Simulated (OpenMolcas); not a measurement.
# CH5BO2 (SMILES COBO): a chain of runs

Aim: a single-point energy (HF/ANO-R0), then a single-point energy (CASSCF(2,2)/ANO-R1), then the energy along one coordinate (CASPT2(2,2)/ANO-R1), then the energy along one coordinate (SC-NEVPT2(2,2)/ANO-R1), then the energy along one coordinate (MC-PDFT[tPBE](2,2)/ANO-R1) of CH5BO2. 

The results are computed with OpenMolcas 26.06.

### 1 Starting point

CH5BO2 has 9 atoms, charge 0, and is taken as a singlet. As SMILES, `COBO`. The coordinates come from a PBE0-D4/def2-TZVP relaxation. This is one conformer, not always the lowest.

Bond lengths: C1–O2 1.410 Å, O2–B3 1.356 Å, B3–O4 1.356 Å, C1–H5 1.094 Å, C1–H6 1.092 Å, C1–H7 1.092 Å, B3–H8 1.199 Å, O4–H9 0.962 Å. Some angles: C1–O2–B3 121.7°, O2–B3–O4 119.6°, O2–C1–H5 111.5°, O2–C1–H6 109.2°, O2–C1–H7 109.3°, O2–B3–H8 121.8°, O4–B3–H8 118.6°, B3–O4–H9 112.1°, H5–C1–H6 109.1°, H5–C1–H7 109.0°.

### 2 The energy at HF/ANO-R0 (sfX2C) (run 1)

struct.xyz reads:

```xyz
9

C      0.281800     0.801900    -1.057400
O     -0.113500     0.454800     0.251000
B     -0.134900    -0.834100     0.671600
O     -0.524600    -1.118500     1.938500
H      0.568100    -0.079800    -1.637600
H      1.131400     1.486400    -1.006200
H     -0.544800     1.307500    -1.561700
H      0.183900    -1.738400    -0.047600
H     -0.758900    -0.326300     2.432200
```

step1.inp reads:

```
&gateway
coord=struct.xyz
basis=ANO-R0
group=NoSym
&seward
&scf
prorbitals=0
&localisation
occupied
freeze
pipek-mezey
&localisation
fileorb=$Project.LocOrb
virtual
pipek-mezey
```

Launch:

```sh
$ export MOLCAS_MEM=1860
$ pymolcas step1.inp > step1.log
```

The program printed:

```text
--- Start Module: gateway ---
[...]
--- Stop Module: gateway /rc=_RC_ALL_IS_WELL_ ---
[...]
      Basis functions           25
[...]
       Convergence after  11 Iterations
[...]
::    Total SCF energy                               -214.6942861869
[...]
      Total spin, S                                     0.0000000000
[...]
      Total electronic charge=   32.000000
      Total            charge=   -0.000000
[...]
      Dipole Moment (debye):
      Origin of the operator (angstrom)=   -0.1287   -0.1586    0.4645
                   X= -2.8898E-01               Y=  2.3286E+00               Z=  2.2626E-01           Total=  2.3573E+00
      Quadrupole Moment (debye*angstrom):
[...]
--- Start Module: localisation ---
[...]
--- Stop Module: localisation /rc=_RC_ALL_IS_WELL_ ---
--- Start Module: localisation ---
[...]
--- Stop Module: localisation /rc=_RC_ALL_IS_WELL_ ---
[...]
```

Run time: 6.6 s. Hardware: 1 thread of AMD EPYC 7R43 (Zen 3), shared host; peak memory 0.37 GiB.

### 3 A single-point energy at CASSCF(2,2)/ANO-R1 (sfX2C, RICD fitting) (run 2)

struct.xyz is that of step 2.

step2.inp reads:

```
* CH5BO2 CASSCF
>>> EXPORT MOLCAS_PRINT=2
&GATEWAY
COORD = struct.xyz
BASIS = ANO-R0
GROUP = NoSym
&SEWARD
&RASSCF
FILEORB = $CurrDir/step1.LocOrb
ALTER = 2
1 14 16
1 17 19
SPIN = 1
NACTEL = 2 0 0
INACTIVE = 15
RAS2 = 2
ORBLISTING = Nothing
>>> COPY $Project.RunFile RUNFIL1
>>> COPY $Project.RasOrb INPORB
&GATEWAY
COORD = struct.xyz
BASIS = ANO-R1
GROUP = NoSym
RICD
&SEWARD
>>> COPY $Project.RunFile RUNFIL2
&EXPBAS
&RASSCF
FILEORB = $Project.ExpOrb
SPIN = 1
NACTEL = 2 0 0
INACTIVE = 15
RAS2 = 2
ORBLISTING = Nothing
ORBAPPEAR = Compact
```

Launch:

```sh
$ export MOLCAS_MEM=1860
$ pymolcas step2.inp > step2.log
```

The program printed:

```text
--- Start Module: gateway ---
[...]
      Basis functions           25
[...]
      Number of active orbitals                  2
[...]
      Spin quantum number                      0.0
[...]
      Active orbitals                            2
[...]
      Number of CSFs                             3
[...]
      Number of root(s) required                 1
[...]
      Convergence after 14 iterations
[...]
      printout of CI-coefficients larger than  0.05 for root  1
      energy=    -214.709948
      conf/sym  11     Coeff  Weight
             1  20   0.99436 0.98876
             3  02  -0.10603 0.01124
      Natural orbitals and occupation numbers for root  1
      sym 1:   1.977516   0.022484
      ************************************************************************************************************************
      *                                                    Final results                                                     *
[...]
::    RASSCF root number  1 Total energy:   -214.70994786
[...]
      Basis functions           81
[...]
      Convergence after 18 iterations
[...]
      Natural orbitals and occupation numbers for root  1
      sym 1:   1.981340   0.018660
      ************************************************************************************************************************
      *                                                    Final results                                                     *
[...]
::    RASSCF root number  1 Total energy:   -215.50026027
[...]
      Total electronic charge=   32.000000
      Total            charge=   -0.000000
[...]
      Dipole Moment (debye):
      Origin of the operator (angstrom)=   -0.1287   -0.1586    0.4645
                   X=  2.6030E-01               Y=  1.4009E+00               Z= -1.1949E+00           Total=  1.8596E+00
      Quadrupole Moment (debye*angstrom):
[...]
```

It took 18 s on 1 thread of AMD EPYC 7R43 (Zen 3), shared host; peak memory 0.38 GiB.

### 4 The energy along one coordinate at CASPT2(2,2)/ANO-R1 (sfX2C, RICD fitting, ipea shift 0.25 Eh, pt2 variant SS) (run 3)

step3.input reads:

```
>>> COPY $CurrDir/step2.RasOrb $Project.RasOrb
>>> ForEach K in (1, 2, 3, 4, 5, 6, 7, 8, 9)

&gateway
 coord = $CurrDir/point$K.xyz
 basis = ANO-R1
 group = NoSym
 ricd

&seward

&rasscf
 fileorb = $Project.RasOrb
 spin = 1
 nactel = 2 0 0
 inactive = 15
 ras2 = 2
 orblisting = Nothing
 orbappear = Compact

&caspt2
 imaginary = 0.2
 frozen = 4
>>> EndDo
```

Launch:

```sh
$ export MOLCAS_MEM=1860
$ pymolcas step3.input > step3.log
```

The program printed:

```text
[...]
      Basis functions           81
[...]
      Number of active orbitals                  2
[...]
      Spin quantum number                      0.0
[...]
      Active orbitals                            2
[...]
      Number of CSFs                             3
[...]
      Number of root(s) required                 1
[...]
      Convergence after 12 iterations
[...]
      printout of CI-coefficients larger than  0.05 for root  1
      energy=    -215.488792
      conf/sym  11     Coeff  Weight
             1  20   0.99683 0.99368
             3  02  -0.07952 0.00632
      Natural orbitals and occupation numbers for root  1
      sym 1:   1.987353   0.012647
      ************************************************************************************************************************
      *                                                    Final results                                                     *
[...]
::    RASSCF root number  1 Total energy:   -215.48879225
[...]
::    CASPT2 Root  1     Total energy:   -216.08177276
[...]
      Convergence after 12 iterations
[...]
      Natural orbitals and occupation numbers for root  1
      sym 1:   1.981371   0.018629
      ************************************************************************************************************************
      *                                                    Final results                                                     *
[...]
      Convergence after 14 iterations
[...]
      Convergence after 14 iterations
[...]
      Convergence after 12 iterations
[...]
::    RASSCF root number  1 Total energy:   -215.33857168
[...]
::    CASPT2 Root  1     Total energy:   -215.91091206
[...]
      Convergence after 11 iterations
[...]
::    RASSCF root number  1 Total energy:   -215.33368291
[...]
      Reference weight:           0.85736
[...]
::    CASPT2 Root  1     Total energy:   -215.90306887
[...]
```

Run time: 1.7 min. Hardware: 1 thread of AMD EPYC 7R43 (Zen 3), shared host; peak memory 0.083 GiB.

The scan, from its lowest point:

```
H9–O4 (Å)  energy (kJ/mol)
    0.866             31.6
    0.962              0.0
    1.059             19.1
    1.203             89.6
    1.395            203.0
    1.636            326.8
    1.925            423.5
    2.310            480.2
    2.887            500.7
```

### 5 The energy along one coordinate at SC-NEVPT2(2,2)/ANO-R1 (sfX2C, RICD fitting, pt2 variant SC-NEVPT2) (run 4)

step4.inp reads:

```
* CH5BO2 NEVPT2
>>> EXPORT MOLCAS_PRINT=2
>>> COPY $CurrDir/step2.RasOrb $Project.RasOrb
>>> ForEach K in (1, 2, 3, 4, 5, 6, 7, 8, 9)
&GATEWAY
Coord
$CurrDir/point$K.xyz
Basis
ANO-R1
Group
NoSym
RICD
&SEWARD
&RASSCF
FileOrb
$Project.RasOrb
Spin
1
Nactel
2 0 0
Inactive
15
Ras2
2
OrbListing
Nothing
OrbAppear
Compact
&CASPT2
SC-NEVPT2
Frozen
4
>>> EndDo
```

Launch:

```sh
$ export MOLCAS_MEM=1860
$ pymolcas step4.inp > step4.log
```

The program printed:

```text
--- Start Module: gateway ---
[...]
      Basis functions           81
[...]
      Number of active orbitals                  2
[...]
      Spin quantum number                      0.0
[...]
      Active orbitals                            2
[...]
      Number of CSFs                             3
[...]
      Number of root(s) required                 1
[...]
      Convergence after 12 iterations
[...]
      printout of CI-coefficients larger than  0.05 for root  1
      energy=    -215.488792
      conf/sym  11     Coeff  Weight
             1  20   0.99683 0.99368
             3  02  -0.07952 0.00632
      Natural orbitals and occupation numbers for root  1
      sym 1:   1.987353   0.012647
      ************************************************************************************************************************
      *                                                    Final results                                                     *
[...]
::    RASSCF root number  1 Total energy:   -215.48879225
[...]
::    SC-NEVPT2 Root  1     Total energy:   -216.08089318
[...]
      Convergence after 12 iterations
[...]
      Natural orbitals and occupation numbers for root  1
      sym 1:   1.981371   0.018629
      ************************************************************************************************************************
      *                                                    Final results                                                     *
[...]
      Convergence after 14 iterations
[...]
      Convergence after 14 iterations
[...]
      Convergence after 12 iterations
[...]
::    RASSCF root number  1 Total energy:   -215.33857168
[...]
::    SC-NEVPT2 Root  1     Total energy:   -215.90689822
[...]
      Convergence after 11 iterations
[...]
::    RASSCF root number  1 Total energy:   -215.33368291
[...]
::    SC-NEVPT2 Root  1     Total energy:   -215.89921127
[...]
```

Wall time 95 s (1 thread of AMD EPYC 7R43 (Zen 3), shared host); peak memory 0.083 GiB.

The scan, from its lowest point:

```
H9–O4 (Å)  energy (kJ/mol)
    0.866             34.2
    0.962              0.0
    1.059             16.9
    1.203             85.6
    1.395            200.5
    1.636            330.0
    1.925            432.6
    2.310            491.0
    2.887            511.2
```

### 6 The energy along one coordinate at MC-PDFT[tPBE](2,2)/ANO-R1 (sfX2C, RICD fitting) (run 5)

step5.input reads:

```
>>> COPY $CurrDir/step2.RasOrb $Project.RasOrb
>>> ForEach K in (1, 2, 3, 4, 5, 6, 7, 8, 9)

&gateway
  coord=$CurrDir/point$K.xyz
  basis=ANO-R1
  group=NoSym
  ricd

&seward

&rasscf
  fileorb=$Project.RasOrb
  spin=1
  nactel=2 0 0
  inactive=15
  ras2=2
  orblisting=Nothing
  orbappear=Compact

&mcpdft
  ksdft=T:PBE
>>> EndDo
```

Launch:

```sh
$ export MOLCAS_MEM=1860
$ pymolcas step5.input > step5.log
```

The program printed:

```text
--- Start Module: gateway ---
[...]
      Basis functions           81
[...]
      Number of active orbitals                  2
[...]
      Spin quantum number                      0.0
[...]
      Active orbitals                            2
[...]
      Number of CSFs                             3
[...]
      Number of root(s) required                 1
[...]
      Convergence after 12 iterations
[...]
      printout of CI-coefficients larger than  0.05 for root  1
      energy=    -215.488792
      conf/sym  11     Coeff  Weight
             1  20   0.99683 0.99368
             3  02  -0.07952 0.00632
      Natural orbitals and occupation numbers for root  1
      sym 1:   1.987353   0.012647
      ************************************************************************************************************************
      *                                                    Final results                                                     *
[...]
::    RASSCF root number  1 Total energy:   -215.48879225
[...]
::    MCPDFT root number  1 Total energy:   -216.38468611
[...]
      Convergence after 12 iterations
[...]
      Natural orbitals and occupation numbers for root  1
      sym 1:   1.981371   0.018629
      ************************************************************************************************************************
      *                                                    Final results                                                     *
[...]
      Convergence after 14 iterations
[...]
      Convergence after 14 iterations
[...]
      Convergence after 12 iterations
[...]
::    RASSCF root number  1 Total energy:   -215.33857168
[...]
::    MCPDFT root number  1 Total energy:   -216.20659729
[...]
      Convergence after 11 iterations
[...]
::    RASSCF root number  1 Total energy:   -215.33368291
[...]
::    MCPDFT root number  1 Total energy:   -216.19760054
[...]
```

Wall time 1.9 min (1 thread of AMD EPYC 7R43 (Zen 3), shared host); peak memory 0.083 GiB.

The scan, from its lowest point:

```
H9–O4 (Å)  energy (kJ/mol)
    0.866             33.5
    0.962              0.0
    1.059             16.6
    1.203             83.6
    1.395            195.1
    1.636            323.8
    1.925            433.3
    2.310            501.1
    2.887            524.7
```

### 7 What came out

| quantity | value |
| --- | --- |
| run 1, HF/ANO-R0: total energy | -214.69429 Eh |
| run 1, HF/ANO-R0: dipole moment | 2.36 D |
| run 1, HF/ANO-R0: HOMO energy | -11.99 eV |
| run 1, HF/ANO-R0: LUMO energy | 5.13 eV |
| run 1, HF/ANO-R0: HOMO–LUMO gap | 17.12 eV |
| run 2, CASSCF(2,2)/ANO-R1: total energy | -215.50026 Eh |
| run 2, CASSCF(2,2)/ANO-R1: dipole moment (CASSCF density) | 1.86 D |
| run 3, CASPT2(2,2)/ANO-R1: lowest energy of the scan | -216.09379 Eh |
| run 4, SC-NEVPT2(2,2)/ANO-R1: lowest energy of the scan | -216.09391 Eh |
| run 5, MC-PDFT[tPBE](2,2)/ANO-R1: lowest energy of the scan | -216.39744 Eh |
